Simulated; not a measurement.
# Li4Mo: one candidate of a structure search, part 2 of 3

Where does this trial cell of Li4Mo go when cell and atoms are let free?

DFT PBE, scalar-relativistic, plane waves, PAW.

### Step 4. Another rough relaxation

The end of the coarse run is made exact in the group found at a tolerance of 0.06 Å and reduced to its primitive cell.

File input.yaml:

```yaml
crystal:
  lattice:
    - [3.2283055663, 0.0, 0.0]
    - [0.0, 3.2283055663, 0.0]
    - [0.0, 0.0, 7.2935545521]
  atoms:
    - { symbol: Li, position: [0.0, 0.5, 0.6851629734] }
    - { symbol: Li, position: [0.5, 0.0, 0.6851629734] }
    - { symbol: Li, position: [0.0, 0.5, 0.3148370266] }
    - { symbol: Li, position: [0.5, 0.0, 0.3148370266] }
    - { symbol: Mo, position: [0.5, 0.5, 0.0] }
basis:
  ecutwfc: 420
kpoints:
  mp_grid: { grid: [6, 6, 4] }
hamiltonian:
  xc: pbe
scf:
  occupations: { method: gaussian, width: 0.1 }
  lower_state_search: "off"
output:
  forces: true
  stress: true
  eigenvalues: true
relax:
  adjacent_minimum: "off"
  f_tol: 0.04
  max_steps: 70
  cell: { stress_tol: 0.4 }
```

The run is started by

```bash
> dft run input.yaml --threads 1 --pin off --max-ram 2560MiB --backend cpu --events-out ev --progress --plain --runs-dir out
```

The log of the run:

```text
Warning: RAYON_NUM_THREADS=1 ignored (pool sized by the plan → 1); use --threads N
Engine: dft, aarch64-unknown-linux-gnu
Pseudopotentials: kind: paw
Pseudopotential: Li, paw, valence charge 3, recommended cutoff 420 eV (normal), Li.paw
Pseudopotential: Mo, paw, valence charge 14, recommended cutoff 420 eV (normal), Mo.paw
Functional definition: PBE
  parameter kappa = 0.804
  parameter beta = 0.06672455060314922
  exchange = pbe_x(kappa = kappa, mu = beta*pi^2/3)
  correlation = pbe_c(beta = beta)
Crystal: 5 atoms, lattice volume = 76.013 Å³
Basis set: ecut = 420 eV, 1481 PW (Γ), exchange–correlation on 48×48×100 points (8 copies of the dense FFT grid, shifted against one another)
Bands: 18, of which v1, the nominal top of the filled ones, is band 13 counted from 1 (12 counted from 0)
Symmetry: 16 space group operations
Space group: P4/mmm (ITA 123), of the structure as read, at distance tolerance 4.2e-5 Å
k-points: 30 of 144
Non-local potential: Li, projectors of the file, l = 0: 3, l = 1: 2, l = 2: 1
Non-local potential: Mo, projectors of the file, l = 0: 3, l = 1: 2, l = 2: 2, l = 3: 1
PAW form: soft (Blöchl's): semilocal exchange-correlation on the pseudo side does not see the compensation charge
PAW one-centre angular grid: Li, 110 points (default); XC on 64 Gauss nodes
PAW one-centre angular grid: Mo, 590 points (default); XC on 64 Gauss nodes
Initial density: superposition of atomic densities (neutral atoms: chi_scale 0, normalization atom), corrected by the library's trained network
Initial wavefunctions: pseudopotential atomic-orbital guess
Functional: x = pbe(κ = 0.804, μ = 0.2195149727645171), c = pbe(β = 0.06672455060314922)
SCF iter   1: F=—  HF=-5770.831965 eV  |F-HF|=—  |Δ(HF+E_count)|=         —  Δρ=5.40e-3  dr2=2.14e-2  ethr=1.77e-3  ⟨swp⟩=4.0  Hψ=2197  notcnv=0
preconditioner: auto → Kerker (q_TF=auto, 2.282 Å⁻¹)  [metal: Δε(μ)=0.022 eV  Ē_g=3.293 eV  σ=0.100 eV  W_gap=0.12  n_scr=16 (ndim 8)  ℏωp=13.5 eV  f_vac=0.000  D(μ)=3.78/eV (n_scr^D=38)]
SCF iter   2: F=—  HF=-5770.831667 eV  |F-HF|=—  |Δ(HF+E_count)|=   2.98e-4  Δρ=3.09e-3  dr2=8.69e-3  ethr=8.24e-5  ⟨swp⟩=1.0  Hψ=781  notcnv=0
SCF iter   3: F=—  HF=-5770.830694 eV  |F-HF|=—  |Δ(HF+E_count)|=   9.73e-4  Δρ=5.32e-4  dr2=3.81e-4  ethr=3.34e-5  ⟨swp⟩=1.2  Hψ=536  notcnv=0
SCF iter   4: F=—  HF=-5770.830616 eV  |F-HF|=—  |Δ(HF+E_count)|=   7.81e-5  Δρ=1.69e-4  dr2=3.27e-5  ethr=1.46e-6  ⟨swp⟩=1.9  Hψ=605  notcnv=0
SCF iter   5: F=—  HF=-5770.830637 eV  |F-HF|=—  |Δ(HF+E_count)|=   2.09e-5  Δρ=3.50e-5  dr2=8.71e-7  ethr=1.26e-7  ⟨swp⟩=1.1  Hψ=532  notcnv=0
SCF iter   6: F=-5770.830637 eV  HF=-5770.830637 eV  |F-HF|=1.97e-8  |Δ(HF+E_count)|=   7.59e-8  Δρ=8.30e-6  dr2=7.33e-8  ethr=3.85e-10  ⟨swp⟩=5.9  Hψ=2203  notcnv=0
SCF 1 converged in 6 iterations: F = -5770.830637 eV  dr2 = 7.33e-8
relax step   1: F+E_penalty+E_count = -5770.83063709 eV  Δ(F+E_penalty+E_count) = +0.000e0 eV  max|allowed force component| = 8.620e-2 eV/Å  Δτ_max = 0.0000 Å  P = -0.702 GPa  Ω = 76.013 Å³  (6 SCF iters, dr2 threshold 1.00e-7 eV, accepted)
Crystal: 5 atoms, lattice volume = 74.829 Å³
Initial density: handed on by an earlier stage of this run
Initial wavefunctions: those handed on with the density
SCF iter   1: F=—  HF=-5770.996069 eV  |F-HF|=—  |Δ(HF+E_count)|=         —  Δρ=1.62e-2  dr2=1.33e0  ethr=3.10e-3  ⟨swp⟩=5.3  Hψ=2152  notcnv=0
preconditioner: auto → Kerker (q_TF=auto, 2.288 Å⁻¹)  [metal: Δε(μ)=0.055 eV  Ē_g=3.311 eV  σ=0.100 eV  W_gap=0.30  n_scr=16 (ndim 8)  ℏωp=13.6 eV  f_vac=0.000  D(μ)=3.00/eV (n_scr^D=26)]
SCF iter   2: F=—  HF=-5770.901604 eV  |F-HF|=—  |Δ(HF+E_count)|=   9.45e-2  Δρ=8.92e-3  dr2=4.92e-1  ethr=3.10e-3  ⟨swp⟩=1.0  Hψ=780  notcnv=0
SCF iter   3: F=—  HF=-5770.841492 eV  |F-HF|=—  |Δ(HF+E_count)|=   6.01e-2  Δρ=1.89e-3  dr2=1.08e-2  ethr=1.89e-3  ⟨swp⟩=2.0  Hψ=602  notcnv=0  defer=1
SCF iter   4: F=—  HF=-5770.838663 eV  |F-HF|=—  |Δ(HF+E_count)|=   2.83e-3  Δρ=5.85e-4  dr2=4.27e-4  ethr=4.16e-5  ⟨swp⟩=1.5  Hψ=707  notcnv=0  defer=9
SCF iter   5: F=—  HF=-5770.838518 eV  |F-HF|=—  |Δ(HF+E_count)|=   1.46e-4  Δρ=1.75e-4  dr2=6.74e-5  ethr=1.64e-6  ⟨swp⟩=1.9  Hψ=601  notcnv=0  defer=16
SCF iter   6: F=—  HF=-5770.838505 eV  |F-HF|=—  |Δ(HF+E_count)|=   1.31e-5  Δρ=7.28e-5  dr2=1.38e-5  ethr=2.59e-7  ⟨swp⟩=2.0  Hψ=622  notcnv=0  defer=16
SCF iter   7: F=—  HF=-5770.838503 eV  |F-HF|=—  |Δ(HF+E_count)|=   1.55e-6  Δρ=1.98e-5  dr2=6.24e-7  ethr=5.30e-8  ⟨swp⟩=1.2  Hψ=531  notcnv=0  defer=16
SCF iter   8: F=-5770.838503 eV  HF=-5770.838503 eV  |F-HF|=5.87e-8  |Δ(HF+E_count)|=   4.65e-8  Δρ=5.57e-6  dr2=7.40e-8  ethr=1.92e-9  ⟨swp⟩=5.7  Hψ=1752  notcnv=0
SCF 2 converged in 8 iterations: F = -5770.838503 eV  dr2 = 7.40e-8
relax step   2: F+E_penalty+E_count = -5770.83850285 eV  Δ(F+E_penalty+E_count) = -7.866e-3 eV  max|allowed force component| = 1.301e-1 eV/Å  Δτ_max = 0.0708 Å  P = -1.125 GPa  Ω = 74.829 Å³  energy of the carried Pulay correction = +7.179e-5 eV  (8 SCF iters, dr2 threshold 5.00e-7 eV, accepted)
Crystal: 5 atoms, lattice volume = 74.225 Å³
iter 1 solved again at ethr=8.91e-4 eV; its pass at ethr=3.10e-3 eV (dr2=2.32e-1 eV) is discarded
SCF iter   1: F=—  HF=-5770.868247 eV  |F-HF|=—  |Δ(HF+E_count)|=         —  Δρ=7.10e-3  dr2=2.25e-1  ethr=8.91e-4  ⟨swp⟩=1.0  Hψ=2549  notcnv=0
preconditioner: auto → Kerker (q_TF=auto, 2.291 Å⁻¹)  [metal: Δε(μ)=0.060 eV  Ē_g=3.368 eV  σ=0.100 eV  W_gap=0.32  n_scr=16 (ndim 8)  ℏωp=13.6 eV  f_vac=0.000  D(μ)=4.21/eV (n_scr^D=38)]
SCF iter   2: F=—  HF=-5770.854442 eV  |F-HF|=—  |Δ(HF+E_count)|=   1.38e-2  Δρ=2.36e-3  dr2=3.73e-2  ethr=8.65e-4  ⟨swp⟩=1.0  Hψ=540  notcnv=0
SCF iter   3: F=—  HF=-5770.851081 eV  |F-HF|=—  |Δ(HF+E_count)|=   3.36e-3  Δρ=7.56e-4  dr2=2.27e-3  ethr=1.43e-4  ⟨swp⟩=1.0  Hψ=540  notcnv=0
SCF iter   4: F=—  HF=-5770.850691 eV  |F-HF|=—  |Δ(HF+E_count)|=   3.89e-4  Δρ=2.36e-4  dr2=7.49e-5  ethr=8.71e-6  ⟨swp⟩=1.4  Hψ=559  notcnv=0
SCF iter   5: F=—  HF=-5770.850677 eV  |F-HF|=—  |Δ(HF+E_count)|=   1.48e-5  Δρ=4.00e-5  dr2=1.58e-6  ethr=2.88e-7  ⟨swp⟩=2.1  Hψ=637  notcnv=0
SCF iter   6: F=-5770.850676 eV  HF=-5770.850676 eV  |F-HF|=7.31e-8  |Δ(HF+E_count)|=   2.14e-7  Δρ=9.04e-6  dr2=1.14e-7  ethr=1.92e-9  ⟨swp⟩=5.1  Hψ=2178  notcnv=0
SCF 3 converged in 6 iterations: F = -5770.850676 eV  dr2 = 1.14e-7
relax step   3: F+E_penalty+E_count = -5770.85067637 eV  Δ(F+E_penalty+E_count) = -1.217e-2 eV  max|allowed force component| = 1.221e-2 eV/Å  Δτ_max = 0.0300 Å  P = -0.549 GPa  Ω = 74.225 Å³  energy of the carried Pulay correction = +1.089e-4 eV  (6 SCF iters, dr2 threshold 5.00e-7 eV, accepted)
Crystal: 5 atoms, lattice volume = 73.394 Å³
Basis set: ecut = 420 eV, 1457 PW (Γ), exchange–correlation on 48×48×100 points (8 copies of the dense FFT grid, shifted against one another)
iter 1 solved again at ethr=1.24e-4 eV; its pass at ethr=3.10e-3 eV (dr2=3.23e-2 eV) is discarded
SCF iter   1: F=—  HF=-5770.855047 eV  |F-HF|=—  |Δ(HF+E_count)|=         —  Δρ=2.88e-3  dr2=3.20e-2  ethr=1.24e-4  ⟨swp⟩=1.0  Hψ=2448  notcnv=0
preconditioner: auto → Kerker (q_TF=auto, 2.295 Å⁻¹)  [metal: Δε(μ)=0.043 eV  Ē_g=3.387 eV  σ=0.100 eV  W_gap=0.23  n_scr=16 (ndim 8)  ℏωp=13.7 eV  f_vac=0.000  D(μ)=2.92/eV (n_scr^D=26)]
SCF iter   2: F=—  HF=-5770.853074 eV  |F-HF|=—  |Δ(HF+E_count)|=   1.97e-3  Δρ=1.21e-3  dr2=6.86e-3  ethr=1.23e-4  ⟨swp⟩=1.0  Hψ=540  notcnv=0
SCF iter   3: F=—  HF=-5770.852526 eV  |F-HF|=—  |Δ(HF+E_count)|=   5.48e-4  Δρ=2.89e-4  dr2=1.61e-4  ethr=2.64e-5  ⟨swp⟩=1.0  Hψ=541  notcnv=0
SCF iter   4: F=—  HF=-5770.852491 eV  |F-HF|=—  |Δ(HF+E_count)|=   3.46e-5  Δρ=7.15e-5  dr2=9.68e-6  ethr=6.21e-7  ⟨swp⟩=2.2  Hψ=720  notcnv=0
SCF iter   5: F=—  HF=-5770.852490 eV  |F-HF|=—  |Δ(HF+E_count)|=   1.27e-6  Δρ=3.18e-5  dr2=2.01e-6  ethr=3.72e-8  ⟨swp⟩=1.7  Hψ=579  notcnv=0
SCF iter   6: F=-5770.852490 eV  HF=-5770.852490 eV  |F-HF|=9.37e-9  |Δ(HF+E_count)|=   1.93e-7  Δρ=4.37e-6  dr2=2.39e-8  ethr=1.92e-9  ⟨swp⟩=5.0  Hψ=2086  notcnv=0
SCF 4 converged in 6 iterations: F = -5770.852490 eV  dr2 = 2.39e-8
relax step   4: F+E_penalty+E_count = -5770.85248981 eV  Δ(F+E_penalty+E_count) = -1.813e-3 eV  max|allowed force component| = 6.659e-3 eV/Å  Δτ_max = 0.0009 Å  P = -0.114 GPa  Ω = 73.394 Å³  energy of the carried Pulay correction = +1.603e-4 eV  (6 SCF iters, dr2 threshold 5.00e-7 eV, accepted)
Initial wavefunctions: pseudopotential atomic-orbital guess (no wavefunctions were taken with the density)
iter 1 solved again at ethr=1.48e-8 eV; its pass at ethr=3.10e-3 eV (dr2=3.84e-6 eV) is discarded
SCF iter   1: F=—  HF=-5770.852301 eV  |F-HF|=—  |Δ(HF+E_count)|=         —  Δρ=4.03e-5  dr2=1.73e-7  ethr=1.48e-8  ⟨swp⟩=3.6  Hψ=3807  notcnv=0
preconditioner: auto → Kerker (q_TF=auto, 2.295 Å⁻¹)  [metal: Δε(μ)=0.018 eV  Ē_g=3.388 eV  σ=0.100 eV  W_gap=0.10  n_scr=16 (ndim 8)  ℏωp=13.7 eV  f_vac=0.000  D(μ)=3.33/eV (n_scr^D=30)]
SCF iter   2: F=—  HF=-5770.852301 eV  |F-HF|=—  |Δ(HF+E_count)|=   5.30e-7  Δρ=2.09e-5  dr2=5.58e-8  ethr=6.66e-10  ⟨swp⟩=2.0  Hψ=906  notcnv=0
iter 3 did not close the SCF: its close was put off for the readings that it lacked (scf_convergence_deferred on its scf_iter line)
SCF iter   3: F=-5770.852301 eV  HF=-5770.852301 eV  |F-HF|=1.51e-9  |Δ(HF+E_count)|=   3.88e-8  Δρ=1.82e-6  dr2=3.13e-9  ethr=2.15e-10  ⟨swp⟩=3.0  Hψ=811  notcnv=0
iter 4 did not close the SCF: its close was put off for the readings that it lacked (scf_convergence_deferred on its scf_iter line)
SCF iter   4: F=-5770.852301 eV  HF=-5770.852301 eV  |F-HF|=2.76e-10  |Δ(HF+E_count)|=  1.76e-10  Δρ=5.94e-7  dr2=5.43e-10  ethr=1.20e-11  ⟨swp⟩=1.1  Hψ=548  notcnv=0
iter 5 did not close the SCF: its close was put off for the readings that it lacked (scf_convergence_deferred on its scf_iter line)
SCF iter   5: F=-5770.852301 eV  HF=-5770.852301 eV  |F-HF|=3.64e-11  |Δ(HF+E_count)|=  1.20e-10  Δρ=2.02e-7  dr2=7.34e-11  ethr=2.09e-12  ⟨swp⟩=1.8  Hψ=598  notcnv=0
SCF iter   6: F=-5770.852301 eV  HF=-5770.852301 eV  |F-HF|=0.00e0  |Δ(HF+E_count)|=  1.46e-11  Δρ=3.95e-8  dr2=2.57e-12  ethr=1.00e-12  ⟨swp⟩=1.8  Hψ=1252  notcnv=0
SCF 5 converged in 6 iterations: F = -5770.852301 eV  dr2 = 2.57e-12
relax step   5: F+E_penalty+E_count = -5770.85230079 eV  Δ(F+E_penalty+E_count) = +1.890e-4 eV  max|allowed force component| = 6.630e-3 eV/Å  Δτ_max = 0.0000 Å  P = -0.113 GPa  Ω = 73.394 Å³  stress off target by 1.40e-1 GPa  SCF on the basis re-selected at this cell (its energy is not comparable with the rows above)  (6 SCF iters)
basis re-selected at this cell: Δ(F+E_penalty+E_count) = +1.890e-4 eV, ΔP = +0.001 GPa vs the last step (what re-selecting the basis moved, of the pressure what is left beyond the Pulay correction that the steps carried, after the strain that the cell walked since its last selection, with what the two solves' SCF thresholds leave and, on support functions, any second-order correction that the steps lacked; it is no measure of the basis error at this ecutwfc). This SCF's stress stands 1.40e-1 GPa from its target on what of the cell is left free (relax.cell.stress_tol is 4.00e-1 GPa) and its largest allowed force component is 6.63e-3 eV/Å (relax.f_tol is 4.00e-2 eV/Å): within both
SCF converged after 6 iterations
Free energy (F): -5770.852301 eV
Harris-Foulkes:  -5770.852301 eV  (|F-HF|=0.00e0)
Internal energy: -5770.835651 eV  (E = F + TS)
E sigma→0 (E₀):  -5770.843976 eV
Entropy (-TS):   -0.016650 eV (-3.330 meV/atom)
Fermi energy:    5.993706 eV
--- Per-component energies (eV) ---
  E_band       = -559.314523
  E_kinetic    = 525.660075
  E_local      = -2107.578561  (includes V_loc(G=0)·N_el)
  E_nonlocal   = 12.701349
  E_hartree    = 741.909918
  E_xc         = -222.765674
  E_vxc        = -279.395763  (∫ρ·V_xc dr)
  E_paw        = -3285.671020  (= ΣΔE_a)
  E_vpaw       = -194.521600  (= ΣTr[D̂ρ^β])
  E_aug_tail   = 0.000100  (compensation charges beyond the density's cutoff)
  E_ewald      = -1435.091838
  E_smearing   = -0.016650  (= −TS)
  E_closure    = -0.000000  (closes the sum)
  Σ components = -5770.852301   (vs F -5770.852301, Δ=0.00e0)
--- Forces (eV/Å), atoms counted from 1 ---
  atom   1  Li     0.00000000     0.00000000    -0.00662962
  atom   2  Li    -0.00000000     0.00000000    -0.00662962
  atom   3  Li    -0.00000000     0.00000000     0.00662962
  atom   4  Li     0.00000000     0.00000000     0.00662962
  atom   5  Mo     0.00000000     0.00000000    -0.00000000
  max |Σ_I F_I| component: 3.47e-18 eV/Å
--- Stress (GPa, compression-positive) ---
       -0.139640       0.000000      -0.000000
        0.000000      -0.139640       0.000000
       -0.000000       0.000000      -0.059020
  P = ⅓ Tr σ = -0.1128 GPa (-1.128 kbar)
--- Band table (eV; the first three rows and the last of 30) ---
  k-point 0: bands = ["-54.8789", "-40.2252", "-40.2068", "-39.9554", "-39.9426", "-28.8502", "-28.8502", "-28.7922", "1.4377", "2.9953", "4.1710", "4.5638", "4.9543", "6.7166", "6.7166", "7.7338", "11.6671", "11.6671"]
  k-point 1: bands = ["-54.8789", "-40.2254", "-40.2066", "-39.9554", "-39.9426", "-28.8502", "-28.8502", "-28.7922", "1.5001", "2.7849", "4.1714", "4.5859", "5.2088", "6.7083", "6.7083", "7.7338", "10.9401", "11.9011"]
  k-point 2: bands = ["-54.8789", "-40.2256", "-40.2063", "-39.9554", "-39.9426", "-28.8502", "-28.8502", "-28.7922", "1.5775", "2.5876", "4.1719", "4.5949", "5.4638", "6.7001", "6.7001", "7.7338", "10.4100", "12.3352"]
  k-point 29: bands = ["-54.8440", "-40.0815", "-40.0815", "-40.0663", "-40.0663", "-29.0466", "-29.0466", "-28.7484", "3.7319", "4.8991", "4.9490", "4.9490", "5.6906", "5.8556", "8.3984", "8.6295", "9.4378", "9.4378"]
--- Relaxed structure (4 steps of the walk, 4 accepted, 1 SCFs on fresh bases) ---
  F+E_penalty+E_count = -5770.85230079 eV   max|allowed force component| = 6.630e-3 eV/Å   (the final SCF, on the basis selected at the relaxed cell)
  cell:  # Å, volume = 73.3943 Å³
    - [3.168045437682316, 2.2016259954349737e-34, 0.0]
    - [2.2016259954349737e-34, 3.168045437682316, 0.0]
    - [0.0, 0.0, 7.312729425279819]
  atoms:
    - { symbol: Li, position: [1.1185801875207285e-35, 0.49999999999999994, 0.6796866639095519] }
    - { symbol: Li, position: [0.49999999999999994, 2.3303753906681265e-37, 0.6796866639095519] }
    - { symbol: Li, position: [1.0253651718940013e-35, 0.49999999999999994, 0.3203133360904483] }
    - { symbol: Li, position: [0.49999999999999994, -6.991126172004593e-37, 0.3203133360904483] }
    - { symbol: Mo, position: [0.49999999999999994, 0.49999999999999994, 0.0] }
```

It took 13 s on 1 thread of Arm Neoverse V1, shared host; peak memory 0.35 GiB.

The steps of the relaxation:

| step | E - E(step 1) (eV/cell) | largest force component (eV/Å) | pressure (GPa) | volume (Å³) |
| --- | --- | --- | --- | --- |
| 1 | 0.0000 | 0.0862 | -0.70 | 76.01 |
| 2 | -0.0079 | 0.1301 | -1.13 | 74.83 |
| 3 | -0.0200 | 0.0122 | -0.55 | 74.22 |
| 4 | -0.0219 | 0.0067 | -0.11 | 73.39 |
| 5 | -0.0217 | 0.0066 | -0.11 | 73.39 |

Step 1 is the start. Step 5 repeats the geometry before it on a plane-wave basis chosen anew for that cell, so its energy need not be comparable with the rows above.

|  | before | after | change |
| --- | --- | --- | --- |
| a (Å) | 3.228 | 3.168 | -1.9 % |
| b (Å) | 3.228 | 3.168 | -1.9 % |
| c (Å) | 7.294 | 7.313 | +0.3 % |
| volume (Å³/atom) | 15.20 | 14.68 | -3.4 % |
| shortest distance (Å) | 2.283 | 2.240 | -1.9 % |
| space group (0.01 Å) | P4/mmm | P4/mmm | same |

Forces and stress were held to the start's 16 operations: a distortion of lower symmetry was not tested.

### Step 5. Spin check on a coarse mesh

File input.yaml:

```yaml
crystal:
  lattice:
    - [3.1680454377, 0.0, 0.0]
    - [0.0, 3.1680454377, 0.0]
    - [0.0, 0.0, 7.3127294253]
  atoms:
    - { symbol: Li, position: [0.0, 0.5, 0.6796866639] }
    - { symbol: Li, position: [0.5, 0.0, 0.6796866639] }
    - { symbol: Li, position: [0.0, 0.5, 0.3203133361] }
    - { symbol: Li, position: [0.5, 0.0, 0.3203133361] }
    - { symbol: Mo, position: [0.5, 0.5, 0.0], spin: 1.0 }
basis:
  ecutwfc: 420
kpoints:
  mp_grid: { grid: [6, 6, 4] }
hamiltonian:
  xc: pbe
scf:
  occupations: { method: gaussian, width: 0.1 }
  lower_state_search: "off"
output:
  forces: true
  stress: true
  eigenvalues: true
  populations: true
magnetization:
  spin_polarized: true
```

The run is started by

```bash
> dft run input.yaml --threads 1 --pin off --max-ram 2560MiB --backend cpu --events-out ev --progress --plain --runs-dir out
```

The log of the run (excerpt; [...] marks lines left out):

```text
[...]
SCF converged after 24 iterations
Magnetization: 0.2966 μB (13.1483 up, 12.8517 down)
Absolute magnetization: 0.3411 μB (∫|ρ↑−ρ↓|, with the PAW one-centre terms)
Spin contamination: 0.0163 ħ² per cell (⟨S²⟩ above its minimum at these occupations)
[...]
  k-point 0 ↑: bands = ["-54.9052", "-40.2346", "-40.2161", "-39.9641", "-39.9513", "-28.8791", "-28.8791", "-28.8217", "1.4158", "2.8994", "4.1655", "4.5454", "4.9267", "6.6829", "6.6829", "7.6868", "11.5886", "11.5998", "11.5998"]
[...]
--- Löwdin populations: 5 sites ---
  site symbol       q [e]    m [muB]
     0     Li      2.7038     0.0310
     1     Li      2.7038     0.0310
     2     Li      2.7038     0.0310
     3     Li      2.7038     0.0310
     4     Mo     14.5689     0.0922
  spilling = 0.023686 (of n_electrons = 26.000000)
```

Wall time 14 s (1 thread of Arm Neoverse V1, shared host); peak memory 0.36 GiB.

Site by site:

```csv
atom,moment in the atom's sphere (μB),Löwdin electrons
Li1,0.02,2.70
Li2,0.02,2.70
Li3,0.02,2.70
Li4,0.02,2.70
Mo5,0.07,14.57
```

The Löwdin counts miss 0.62 of the 26 electrons, which the atomic orbitals do not span, so they are no charges.

The same cell is solved with trial moments on Mo. The largest site moment that stays is 0.07 μB and the cell's total 0.30 μB. The workflow keeps spin only above 0.25 μB on a site, so the next run goes without spin.

(Part 2 of 3 ends here.)
